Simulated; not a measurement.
# Mg3H2: what a guessed cell relaxes into, part 2 of 4

The task: take a trial cell of Mg3H2 to zero force and stress.

DFT PBE, scalar-relativistic, plane waves, PAW. Earlier steps stand in the parts before.

## 6. The kicked end on a coarse mesh

The end of the kicked run is made exact in the group found at a tolerance of 0.05 Å and reduced to its primitive cell.

File input.yaml:

```yaml
crystal:
  lattice:
    - [4.2057417781, 0.0, 0.0]
    - [0.0315115463, 4.3354855437, 0.0]
    - [0.1576907911, 0.3280612031, 9.1988423602]
  atoms:
    - { symbol: Mg, position: [0.531533972, 0.4672136918, 0.9950049974] }
    - { symbol: Mg, position: [0.5231016356, 0.476466992, 0.5035223982] }
    - { symbol: Mg, position: [0.0153833054, 0.4864531793, 0.7476327667] }
    - { symbol: Mg, position: [0.0221545778, 0.4905509796, 0.2341276122] }
    - { symbol: Mg, position: [0.5079057701, 0.9894036307, 0.7511812561] }
    - { symbol: Mg, position: [0.5426814996, 0.9975350212, 0.2595485814] }
    - { symbol: H, position: [0.8955498712, 0.9281223417, 0.1274923043] }
    - { symbol: H, position: [0.9471843907, 0.1385401885, 0.3633011789] }
    - { symbol: H, position: [0.5092945805, 0.5236157299, 0.7516076252] }
    - { symbol: H, position: [0.505210397, 0.5020982453, 0.2665812798] }
basis:
  ecutwfc: 420
kpoints:
  mp_grid: { grid: [4, 4, 2] }
hamiltonian:
  xc: pbe
scf:
  occupations: { method: gaussian, width: 0.1 }
  lower_state_search: "off"
output:
  forces: true
  stress: true
  eigenvalues: true
```

Run with:

```sh
> dft run input.yaml --threads 1 --pin off --max-ram 2048MiB --backend cpu --events-out ev --progress --plain --runs-dir out
```

Standard output, shortened:

```text
Warning: RAYON_NUM_THREADS=1 ignored (pool sized by the plan → 1); use --threads N
[...]
Pseudopotentials: kind: paw
Pseudopotential: Mg, paw, valence charge 10, recommended cutoff 420 eV (normal), Mg.paw
Pseudopotential: H, paw, valence charge 1, recommended cutoff 420 eV (normal), H.paw
Functional definition: PBE
[...]
Crystal: 10 atoms, lattice volume = 167.731 Å³
[...]
  atom   5  Mg     0.03552214    -0.04188473    -0.09954112
  atom   6  Mg     0.04084670    -0.04491257     0.06699669
  atom   7  H     -0.15423316    -0.48638200     0.13816284
  atom   8  H      0.06430713     0.27808300     0.05002433
[...]
--- Stress (GPa, compression-positive) ---
        0.963664      -0.382738       0.123870
       -0.382738       0.626276       0.673566
        0.123870       0.673566       1.187557
  P = ⅓ Tr σ = 0.9258 GPa (9.258 kbar)
--- Band table (eV; the first three rows and the last of 20) ---
[...]
```

Run time: 8.3 s. Hardware: 1 thread of Arm Neoverse V2, shared host; peak memory 0.36 GiB.

Read-out: pressure 0.9 GPa, largest force 0.53 eV/Å, gap on this mesh none (metal). A guess like this is first relaxed loosely on the coarse mesh.

## 7. A loose first relaxation (after the kick)

Edit input.yaml of step 6 so:

```diff
@@ -29 +29,6 @@
   eigenvalues: true
+relax:
+  adjacent_minimum: "off"
+  f_tol: 0.04
+  max_steps: 70
+  cell: { stress_tol: 0.4 }
```

Run with:

```sh
> dft run input.yaml --threads 1 --pin off --max-ram 2048MiB --backend cpu --events-out ev --progress --plain --runs-dir out
```

Standard output:

```text
Warning: RAYON_NUM_THREADS=1 ignored (pool sized by the plan → 1); use --threads N
[... 9 set-up lines as earlier in the session ...]
Crystal: 10 atoms, lattice volume = 167.731 Å³
Basis set: ecut = 420 eV, 3243 PW (Γ), exchange–correlation on 60×60×128 points (8 copies of the dense FFT grid, shifted against one another)
Bands: 42, of which v1, the nominal top of the filled ones, is band 32 counted from 1 (31 counted from 0)
Symmetry: 1 space group operations
Space group: P1 (ITA 1), of the structure as read, at distance tolerance 5.5e-5 Å
k-points: 20 of 32 (time reversal used)
[... 8 set-up lines as earlier in the session ...]
SCF iter   1: F=—  HF=-11603.148418 eV  |F-HF|=—  |Δ(HF+E_count)|=         —  Δρ=3.01e-3  dr2=5.00e-2  ethr=1.77e-3  ⟨swp⟩=10.2  Hψ=4441  notcnv=0
preconditioner: auto → Kerker (q_TF=auto, 2.324 Å⁻¹)  [metal: Δε(μ)=0.086 eV  Ē_g=6.545 eV  σ=0.100 eV  W_gap=0.42  n_scr=38 (ndim 8)  ℏωp=11.5 eV  f_vac=0.000  D(μ)=3.36/eV (n_scr^D=16)]
SCF iter   2: F=—  HF=-11603.142777 eV  |F-HF|=—  |Δ(HF+E_count)|=   5.64e-3  Δρ=1.91e-3  dr2=2.23e-2  ethr=7.81e-5  ⟨swp⟩=1.1  Hψ=1004  notcnv=0  defer=1
SCF iter   3: F=—  HF=-11603.138171 eV  |F-HF|=—  |Δ(HF+E_count)|=   4.61e-3  Δρ=4.44e-4  dr2=6.26e-4  ethr=3.48e-5  ⟨swp⟩=2.0  Hψ=917  notcnv=0  defer=1
SCF iter   4: F=—  HF=-11603.138052 eV  |F-HF|=—  |Δ(HF+E_count)|=   1.19e-4  Δρ=1.10e-4  dr2=5.09e-5  ethr=9.79e-7  ⟨swp⟩=2.0  Hψ=868  notcnv=0  defer=1
SCF iter   5: F=—  HF=-11603.138079 eV  |F-HF|=—  |Δ(HF+E_count)|=   2.75e-5  Δρ=4.45e-5  dr2=7.97e-6  ethr=7.96e-8  ⟨swp⟩=2.0  Hψ=905  notcnv=0  defer=1
SCF iter   6: F=—  HF=-11603.138080 eV  |F-HF|=—  |Δ(HF+E_count)|=   8.32e-7  Δρ=1.70e-5  dr2=1.08e-6  ethr=1.24e-8  ⟨swp⟩=2.0  Hψ=1301  notcnv=0  defer=1
SCF iter   7: F=-11603.138080 eV  HF=-11603.138080 eV  |F-HF|=1.04e-8  |Δ(HF+E_count)|=   1.75e-7  Δρ=5.30e-6  dr2=7.73e-8  ethr=1.56e-10  ⟨swp⟩=8.2  Hψ=3880  notcnv=0
SCF 1 converged in 7 iterations: F = -11603.138080 eV  dr2 = 7.73e-8
relax step   1: F+E_penalty+E_count = -11603.13808020 eV  Δ(F+E_penalty+E_count) = +0.000e0 eV  max|allowed force component| = 4.864e-1 eV/Å  Δτ_max = 0.0000 Å  P = +0.926 GPa  Ω = 167.731 Å³  (7 SCF iters, dr2 threshold 1.00e-7 eV, accepted)
Crystal: 10 atoms, lattice volume = 172.747 Å³
Basis set: ecut = 420 eV, 3367 PW (Γ), exchange–correlation on 60×60×128 points (8 copies of the dense FFT grid, shifted against one another)
[... 2 set-up lines as earlier in the session ...]
iter 1 solved again at ethr=1.03e-4 eV; its pass at ethr=3.10e-3 eV (dr2=6.56e-2 eV) is discarded
SCF iter   1: F=—  HF=-11603.348652 eV  |F-HF|=—  |Δ(HF+E_count)|=         —  Δρ=6.21e-3  dr2=6.59e-2  ethr=1.03e-4  ⟨swp⟩=1.2  Hψ=4085  notcnv=0
preconditioner: auto → Kerker (q_TF=auto, 2.312 Å⁻¹)  [metal: Δε(μ)=0.074 eV  Ē_g=6.456 eV  σ=0.100 eV  W_gap=0.36  n_scr=38 (ndim 8)  ℏωp=11.3 eV  f_vac=0.001  D(μ)=3.00/eV (n_scr^D=16)]
SCF iter   2: F=—  HF=-11603.339538 eV  |F-HF|=—  |Δ(HF+E_count)|=   9.11e-3  Δρ=3.75e-3  dr2=2.84e-2  ethr=1.03e-4  ⟨swp⟩=1.0  Hψ=840  notcnv=0
SCF iter   3: F=—  HF=-11603.332252 eV  |F-HF|=—  |Δ(HF+E_count)|=   7.29e-3  Δρ=5.53e-4  dr2=7.24e-4  ethr=4.43e-5  ⟨swp⟩=2.0  Hψ=997  notcnv=0
SCF iter   4: F=—  HF=-11603.332296 eV  |F-HF|=—  |Δ(HF+E_count)|=   4.47e-5  Δρ=1.23e-4  dr2=5.23e-5  ethr=1.13e-6  ⟨swp⟩=2.0  Hψ=957  notcnv=0
SCF iter   5: F=—  HF=-11603.332301 eV  |F-HF|=—  |Δ(HF+E_count)|=   4.86e-6  Δρ=3.95e-5  dr2=6.65e-6  ethr=8.18e-8  ⟨swp⟩=2.0  Hψ=976  notcnv=0
SCF iter   6: F=-11603.332302 eV  HF=-11603.332302 eV  |F-HF|=3.90e-7  |Δ(HF+E_count)|=   7.01e-7  Δρ=1.45e-5  dr2=8.52e-7  ethr=1.56e-9  ⟨swp⟩=6.8  Hψ=3458  notcnv=0
SCF 2 converged in 6 iterations: F = -11603.332302 eV  dr2 = 8.52e-7
relax step   2: F+E_penalty+E_count = -11603.33230162 eV  Δ(F+E_penalty+E_count) = -1.942e-1 eV  max|allowed force component| = 3.325e-1 eV/Å  Δτ_max = 0.1950 Å  P = +0.254 GPa  Ω = 172.747 Å³  energy of the carried Pulay correction = -1.424e-3 eV  (6 SCF iters, dr2 threshold 1.00e-6 eV, accepted)
Crystal: 10 atoms, lattice volume = 176.304 Å³
Basis set: ecut = 420 eV, 3453 PW (Γ), exchange–correlation on 60×60×128 points (8 copies of the dense FFT grid, shifted against one another)
iter 1 solved again at ethr=1.44e-4 eV; its pass at ethr=3.10e-3 eV (dr2=9.21e-2 eV) is discarded
SCF iter   1: F=—  HF=-11603.508908 eV  |F-HF|=—  |Δ(HF+E_count)|=         —  Δρ=7.76e-3  dr2=9.24e-2  ethr=1.44e-4  ⟨swp⟩=1.1  Hψ=4286  notcnv=0
preconditioner: auto → Kerker (q_TF=auto, 2.304 Å⁻¹)  [metal: Δε(μ)=0.056 eV  Ē_g=6.445 eV  σ=0.100 eV  W_gap=0.31  n_scr=38 (ndim 8)  ℏωp=11.2 eV  f_vac=0.004  D(μ)=2.84/eV (n_scr^D=16)]
SCF iter   2: F=—  HF=-11603.497244 eV  |F-HF|=—  |Δ(HF+E_count)|=   1.17e-2  Δρ=4.67e-3  dr2=3.86e-2  ethr=1.44e-4  ⟨swp⟩=1.0  Hψ=840  notcnv=0
SCF iter   3: F=—  HF=-11603.488389 eV  |F-HF|=—  |Δ(HF+E_count)|=   8.85e-3  Δρ=6.45e-4  dr2=9.40e-4  ethr=6.03e-5  ⟨swp⟩=2.0  Hψ=988  notcnv=0
SCF iter   4: F=—  HF=-11603.488470 eV  |F-HF|=—  |Δ(HF+E_count)|=   8.10e-5  Δρ=1.59e-4  dr2=7.70e-5  ethr=1.47e-6  ⟨swp⟩=2.0  Hψ=996  notcnv=0
SCF iter   5: F=—  HF=-11603.488479 eV  |F-HF|=—  |Δ(HF+E_count)|=   8.22e-6  Δρ=5.81e-5  dr2=1.30e-5  ethr=1.20e-7  ⟨swp⟩=2.2  Hψ=1405  notcnv=0
SCF iter   6: F=—  HF=-11603.488480 eV  |F-HF|=—  |Δ(HF+E_count)|=   1.53e-6  Δρ=2.03e-5  dr2=2.20e-6  ethr=2.03e-8  ⟨swp⟩=2.0  Hψ=1416  notcnv=0
SCF iter   7: F=-11603.488481 eV  HF=-11603.488481 eV  |F-HF|=6.23e-8  |Δ(HF+E_count)|=   3.39e-7  Δρ=7.30e-6  dr2=2.50e-7  ethr=1.56e-9  ⟨swp⟩=6.2  Hψ=3127  notcnv=0
SCF 3 converged in 7 iterations: F = -11603.488481 eV  dr2 = 2.50e-7
relax step   3: F+E_penalty+E_count = -11603.48848050 eV  Δ(F+E_penalty+E_count) = -1.562e-1 eV  max|allowed force component| = 3.049e-1 eV/Å  Δτ_max = 0.1952 Å  P = +0.280 GPa  Ω = 176.304 Å³  energy of the carried Pulay correction = -2.409e-3 eV  (7 SCF iters, dr2 threshold 1.00e-6 eV, accepted)
[... from here on, the SCF cycles and remarks between the steps are left out ...]
relax step   4: F+E_penalty+E_count = -11603.66282551 eV  Δ(F+E_penalty+E_count) = -1.743e-1 eV  max|allowed force component| = 3.257e-1 eV/Å  Δτ_max = 0.1951 Å  P = +0.328 GPa  Ω = 178.956 Å³  energy of the carried Pulay correction = -3.129e-3 eV  (7 SCF iters, dr2 threshold 1.00e-6 eV, accepted)
relax step   5: F+E_penalty+E_count = -11603.84879888 eV  Δ(F+E_penalty+E_count) = -1.860e-1 eV  max|allowed force component| = 3.596e-1 eV/Å  Δτ_max = 0.1952 Å  P = +0.357 GPa  Ω = 181.427 Å³  energy of the carried Pulay correction = -3.792e-3 eV  (7 SCF iters, dr2 threshold 1.00e-6 eV, accepted)
relax step   6: F+E_penalty+E_count = -11604.02369579 eV  Δ(F+E_penalty+E_count) = -1.749e-1 eV  max|allowed force component| = 2.523e-1 eV/Å  Δτ_max = 0.1953 Å  P = +0.274 GPa  Ω = 184.281 Å³  energy of the carried Pulay correction = -4.545e-3 eV  (7 SCF iters, dr2 threshold 1.00e-6 eV, accepted)
relax step   7: F+E_penalty+E_count = -11604.17850649 eV  Δ(F+E_penalty+E_count) = -1.548e-1 eV  max|allowed force component| = 1.830e-1 eV/Å  Δτ_max = 0.2000 Å  P = +0.160 GPa  Ω = 186.781 Å³  energy of the carried Pulay correction = -5.194e-3 eV  (6 SCF iters, dr2 threshold 1.00e-6 eV, accepted)
relax step   8: F+E_penalty+E_count = -11604.29273927 eV  Δ(F+E_penalty+E_count) = -1.142e-1 eV  max|allowed force component| = 1.241e-1 eV/Å  Δτ_max = 0.2000 Å  P = +0.097 GPa  Ω = 189.872 Å³  energy of the carried Pulay correction = -5.985e-3 eV  (6 SCF iters, dr2 threshold 1.00e-6 eV, accepted)
relax step   9: F+E_penalty+E_count = -11604.37367089 eV  Δ(F+E_penalty+E_count) = -8.093e-2 eV  max|allowed force component| = 2.532e-1 eV/Å  Δτ_max = 0.1953 Å  P = -0.051 GPa  Ω = 191.935 Å³  energy of the carried Pulay correction = -6.505e-3 eV  (5 SCF iters, dr2 threshold 9.62e-7 eV, accepted)
relax step  10: F+E_penalty+E_count = -11604.45264710 eV  Δ(F+E_penalty+E_count) = -7.898e-2 eV  max|allowed force component| = 1.673e-1 eV/Å  Δτ_max = 0.2000 Å  P = -0.173 GPa  Ω = 192.690 Å³  energy of the carried Pulay correction = -6.694e-3 eV  (6 SCF iters, dr2 threshold 1.00e-6 eV, accepted)
relax step  11: F+E_penalty+E_count = -11604.49595388 eV  Δ(F+E_penalty+E_count) = -4.331e-2 eV  max|allowed force component| = 6.748e-2 eV/Å  Δτ_max = 0.1950 Å  P = -0.313 GPa  Ω = 191.882 Å³  energy of the carried Pulay correction = -6.492e-3 eV  (5 SCF iters, dr2 threshold 1.00e-6 eV, accepted)
relax step  12: F+E_penalty+E_count = -11604.51036307 eV  Δ(F+E_penalty+E_count) = -1.441e-2 eV  max|allowed force component| = 4.959e-2 eV/Å  Δτ_max = 0.1404 Å  P = +0.221 GPa  Ω = 187.200 Å³  energy of the carried Pulay correction = -5.302e-3 eV  (6 SCF iters, dr2 threshold 7.77e-7 eV, accepted)
relax step  13: F+E_penalty+E_count = -11604.51419514 eV  Δ(F+E_penalty+E_count) = -3.832e-3 eV  max|allowed force component| = 6.139e-2 eV/Å  Δτ_max = 0.1681 Å  P = -0.031 GPa  Ω = 189.240 Å³  energy of the carried Pulay correction = -5.825e-3 eV  (6 SCF iters, dr2 threshold 4.44e-7 eV, accepted)
relax step  14: F+E_penalty+E_count = -11604.51510018 eV  Δ(F+E_penalty+E_count) = -9.050e-4 eV  max|allowed force component| = 6.816e-2 eV/Å  Δτ_max = 0.0338 Å  P = -0.074 GPa  Ω = 188.873 Å³  energy of the carried Pulay correction = -5.731e-3 eV  (5 SCF iters, dr2 threshold 2.36e-7 eV, accepted)
relax step  15: F+E_penalty+E_count = -11604.51878942 eV  Δ(F+E_penalty+E_count) = -3.689e-3 eV  max|allowed force component| = 2.194e-2 eV/Å  Δτ_max = 0.0835 Å  P = -0.078 GPa  Ω = 188.601 Å³  energy of the carried Pulay correction = -5.662e-3 eV  (5 SCF iters, dr2 threshold 2.90e-7 eV, accepted)
relax step  16: F+E_penalty+E_count = -11604.52092757 eV  Δ(F+E_penalty+E_count) = -2.138e-3 eV  max|allowed force component| = 3.781e-2 eV/Å  Δτ_max = 0.0506 Å  P = -0.013 GPa  Ω = 188.210 Å³  energy of the carried Pulay correction = -5.562e-3 eV  (7 SCF iters, accepted)
relax step  17: F+E_penalty+E_count = -11604.52286669 eV  Δ(F+E_penalty+E_count) = -1.939e-3 eV  max|allowed force component| = 5.918e-2 eV/Å  Δτ_max = 0.0990 Å  P = -0.003 GPa  Ω = 187.461 Å³  energy of the carried Pulay correction = -5.369e-3 eV  (7 SCF iters, accepted)
relax step  18: F+E_penalty+E_count = -11604.53284858 eV  Δ(F+E_penalty+E_count) = -9.982e-3 eV  max|allowed force component| = 1.386e-1 eV/Å  Δτ_max = 0.1978 Å  P = -0.078 GPa  Ω = 185.945 Å³  energy of the carried Pulay correction = -4.978e-3 eV  (6 SCF iters, dr2 threshold 2.19e-7 eV, accepted)
relax step  19: F+E_penalty+E_count = -11604.53879779 eV  Δ(F+E_penalty+E_count) = -5.949e-3 eV  max|allowed force component| = 1.646e-1 eV/Å  Δτ_max = 0.1951 Å  P = +0.084 GPa  Ω = 183.384 Å³  energy of the carried Pulay correction = -4.309e-3 eV  (6 SCF iters, dr2 threshold 1.00e-6 eV, accepted)
relax step  20: F+E_penalty+E_count = -11604.58903090 eV  Δ(F+E_penalty+E_count) = -5.023e-2 eV  max|allowed force component| = 1.251e-1 eV/Å  Δτ_max = 0.1378 Å  P = +0.389 GPa  Ω = 180.938 Å³  energy of the carried Pulay correction = -3.661e-3 eV  (6 SCF iters, dr2 threshold 1.00e-6 eV, accepted)
relax step  21: F+E_penalty+E_count = -11604.65827662 eV  Δ(F+E_penalty+E_count) = -6.925e-2 eV  max|allowed force component| = 1.406e-1 eV/Å  Δτ_max = 0.1443 Å  P = +0.431 GPa  Ω = 178.473 Å³  energy of the carried Pulay correction = -2.999e-3 eV  (6 SCF iters, dr2 threshold 1.00e-6 eV, accepted)
relax step  22: F+E_penalty+E_count = -11604.77308337 eV  Δ(F+E_penalty+E_count) = -1.148e-1 eV  max|allowed force component| = 1.891e-1 eV/Å  Δτ_max = 0.1340 Å  P = +0.524 GPa  Ω = 175.464 Å³  energy of the carried Pulay correction = -2.178e-3 eV  (6 SCF iters, dr2 threshold 1.00e-6 eV, accepted)
relax step  23: F+E_penalty+E_count = -11604.82865018 eV  Δ(F+E_penalty+E_count) = -5.557e-2 eV  max|allowed force component| = 3.130e-1 eV/Å  Δτ_max = 0.1965 Å  P = +0.037 GPa  Ω = 175.369 Å³  energy of the carried Pulay correction = -2.152e-3 eV  (6 SCF iters, dr2 threshold 1.00e-6 eV, accepted)
Crystal: 10 atoms, lattice volume = 171.151 Å³
Basis set: ecut = 420 eV, 3351 PW (Γ), exchange–correlation on 60×60×128 points (8 copies of the dense FFT grid, shifted against one another)
iter 1 solved again at ethr=1.90e-4 eV; its pass at ethr=3.10e-3 eV (dr2=1.22e-1 eV) is discarded
SCF iter   1: F=—  HF=-11604.814333 eV  |F-HF|=—  |Δ(HF+E_count)|=         —  Δρ=9.25e-3  dr2=1.21e-1  ethr=1.90e-4  ⟨swp⟩=1.4  Hψ=4438  notcnv=0
preconditioner: auto → LDOS  [metal: Δε(μ)=0.012 eV  Ē_g=6.879 eV  σ=0.100 eV  W_gap=0.07  n_scr=30 (ndim 8)  ℏωp=11.4 eV  f_vac=0.037  D(μ)=3.65/eV (n_scr^D=16)  β→1.0]
SCF iter   2: F=—  HF=-11604.800047 eV  |F-HF|=—  |Δ(HF+E_count)|=   1.43e-2  Δρ=1.60e-3  dr2=7.25e-3  ethr=1.90e-4  ⟨swp⟩=2.0  Hψ=1200  notcnv=0
SCF iter   3: F=—  HF=-11604.799619 eV  |F-HF|=—  |Δ(HF+E_count)|=   4.28e-4  Δρ=4.10e-4  dr2=7.85e-4  ethr=1.13e-5  ⟨swp⟩=2.0  Hψ=1005  notcnv=0
SCF iter   4: F=—  HF=-11604.799601 eV  |F-HF|=—  |Δ(HF+E_count)|=   1.85e-5  Δρ=1.49e-4  dr2=9.32e-5  ethr=1.23e-6  ⟨swp⟩=2.0  Hψ=1455  notcnv=0
SCF iter   5: F=—  HF=-11604.799593 eV  |F-HF|=—  |Δ(HF+E_count)|=   8.01e-6  Δρ=4.16e-5  dr2=6.68e-6  ethr=1.46e-7  ⟨swp⟩=2.9  Hψ=1388  notcnv=0
SCF iter   6: F=-11604.799591 eV  HF=-11604.799592 eV  |F-HF|=2.58e-7  |Δ(HF+E_count)|=   9.34e-7  Δρ=1.25e-5  dr2=4.14e-7  ethr=1.56e-9  ⟨swp⟩=8.0  Hψ=3936  notcnv=0
SCF 24 converged in 6 iterations: F = -11604.799591 eV  dr2 = 4.14e-7
relax step  24: F+E_penalty+E_count = -11604.79959140 eV  Δ(F+E_penalty+E_count) = +2.906e-2 eV  max|allowed force component| = 4.228e-1 eV/Å  Δτ_max = 0.1724 Å  P = +0.687 GPa  Ω = 171.151 Å³  energy of the carried Pulay correction = -9.755e-4 eV  (6 SCF iters, dr2 threshold 1.00e-6 eV, rejected (line search))
Step cancelled. What follows is not a result of the run: it is the report of the last solve that finished, which converged after 6 SCF iterations.
Free energy (F): -11604.799591 eV
Harris-Foulkes:  -11604.799592 eV  (|F-HF|=2.58e-7)
Internal energy: -11604.781457 eV  (E = F + TS)
E sigma→0 (E₀):  -11604.790524 eV
Entropy (-TS):   -0.018135 eV (-1.813 meV/atom)
Fermi energy:    4.519331 eV
--- Per-component energies (eV) ---
  E_band       = -2240.545795
  E_kinetic    = 506.018958
  E_local      = -10652.854711  (includes V_loc(G=0)·N_el)
  E_nonlocal   = 579.241542
  E_hartree    = 3883.202224
  E_xc         = -207.264596
  E_vxc        = -267.471156  (∫ρ·V_xc dr)
  E_paw        = -1756.919219  (= ΣΔE_a)
  E_vpaw       = -171.853330  (= ΣTr[D̂ρ^β])
  E_aug_tail   = -0.004387  (compensation charges beyond the density's cutoff)
  E_ewald      = -3956.201269
  E_smearing   = -0.018135  (= −TS)
  E_closure    = -0.000000  (closes the sum)
  Σ components = -11604.799591   (vs F -11604.799591, Δ=0.00e0)
--- Forces (eV/Å), atoms counted from 1 ---
  atom   1  Mg    -0.08985588     0.02546699    -0.06215041
  atom   2  Mg     0.01488613    -0.02893414     0.03586521
  atom   3  Mg    -0.01415186     0.01526120    -0.07648040
  atom   4  Mg     0.07500904    -0.37652908    -0.02301159
  atom   5  Mg    -0.04002424    -0.00618165     0.13941417
  atom   6  Mg     0.08107550     0.42282812     0.21988695
  atom   7  H     -0.01733686    -0.15286374     0.02397866
  atom   8  H      0.09426058    -0.00442263    -0.06860276
  atom   9  H      0.01135638    -0.07628545    -0.08985903
  atom  10  H     -0.11526788     0.18171525    -0.09910004
  max |Σ_I F_I| component: 5.92e-5 eV/Å
--- Stress (GPa, compression-positive) ---
        2.847744       0.425556       0.132488
        0.425557      -0.129383      -0.077944
        0.132488      -0.077943      -0.792096
  P = ⅓ Tr σ = 0.6421 GPa (6.421 kbar)
--- Band table (eV; the first three rows and the last of 20) ---
  k-point 0: bands = ["-72.2964", "-71.9752", "-71.9436", "-71.6249", "-71.5361", "-71.4685", "-39.0760", "-39.0435", "-39.0268", "-38.7404", "-38.7231", "-38.7183", "-38.7138", "-38.6949", "-38.6717", "-38.3890", "-38.3737", "-38.3696", "-38.3179", "-38.2743", "-38.2734", "-38.2288", "-38.2161", "-38.2079", "-4.3032", "-2.4227", "-1.6862", "-0.1345", "0.6028", "1.9068", "2.7554", "3.8814", "4.2681", "4.9893", "5.5429", "6.5905", "6.9781", "8.6238", "9.4852", "9.7069", "10.0406", "11.2584"]
  k-point 1: bands = ["-72.2964", "-71.9752", "-71.9436", "-71.6249", "-71.5361", "-71.4685", "-39.0762", "-39.0437", "-39.0268", "-38.7407", "-38.7232", "-38.7185", "-38.7139", "-38.6951", "-38.6718", "-38.3891", "-38.3737", "-38.3699", "-38.3181", "-38.2744", "-38.2735", "-38.2289", "-38.2161", "-38.2083", "-4.2908", "-2.5902", "-1.3955", "-0.1478", "0.5001", "1.7407", "2.4393", "4.1839", "4.7842", "5.4374", "5.7588", "6.2294", "6.7942", "7.0138", "9.2357", "10.3267", "10.9099", "11.5063"]
  k-point 2: bands = ["-72.2964", "-71.9752", "-71.9436", "-71.6249", "-71.5361", "-71.4685", "-39.0760", "-39.0427", "-39.0266", "-38.7405", "-38.7236", "-38.7182", "-38.7139", "-38.6949", "-38.6718", "-38.3890", "-38.3736", "-38.3681", "-38.3178", "-38.2744", "-38.2734", "-38.2290", "-38.2166", "-38.2085", "-4.0336", "-2.2024", "-2.0404", "-0.4079", "0.6431", "1.0861", "2.2404", "3.7823", "4.5229", "5.7372", "6.3484", "7.0430", "7.5995", "8.8386", "9.2873", "10.1609", "10.7236", "11.6830"]
  k-point 19: bands = ["-72.2952", "-71.9741", "-71.9425", "-71.6238", "-71.5350", "-71.4674", "-39.0783", "-39.0476", "-39.0382", "-38.7398", "-38.7350", "-38.7226", "-38.7190", "-38.7058", "-38.6725", "-38.4028", "-38.3777", "-38.3673", "-38.3176", "-38.2923", "-38.2715", "-38.2409", "-38.2209", "-38.2079", "-1.0973", "-1.0094", "-0.3000", "0.0293", "2.8168", "3.1787", "3.5438", "3.9933", "4.3826", "4.5101", "5.0229", "5.6721", "5.7816", "6.5202", "6.8849", "7.3428", "9.6852", "9.8999"]
End of that report.
Error: SIGTERM received: cancelled by the caller after 24 completed ionic steps
```

Wall time 3.7 min (1 thread of Arm Neoverse V2, shared host).

It was stopped at the time limit.

(Part 2 of 4 ends here.)
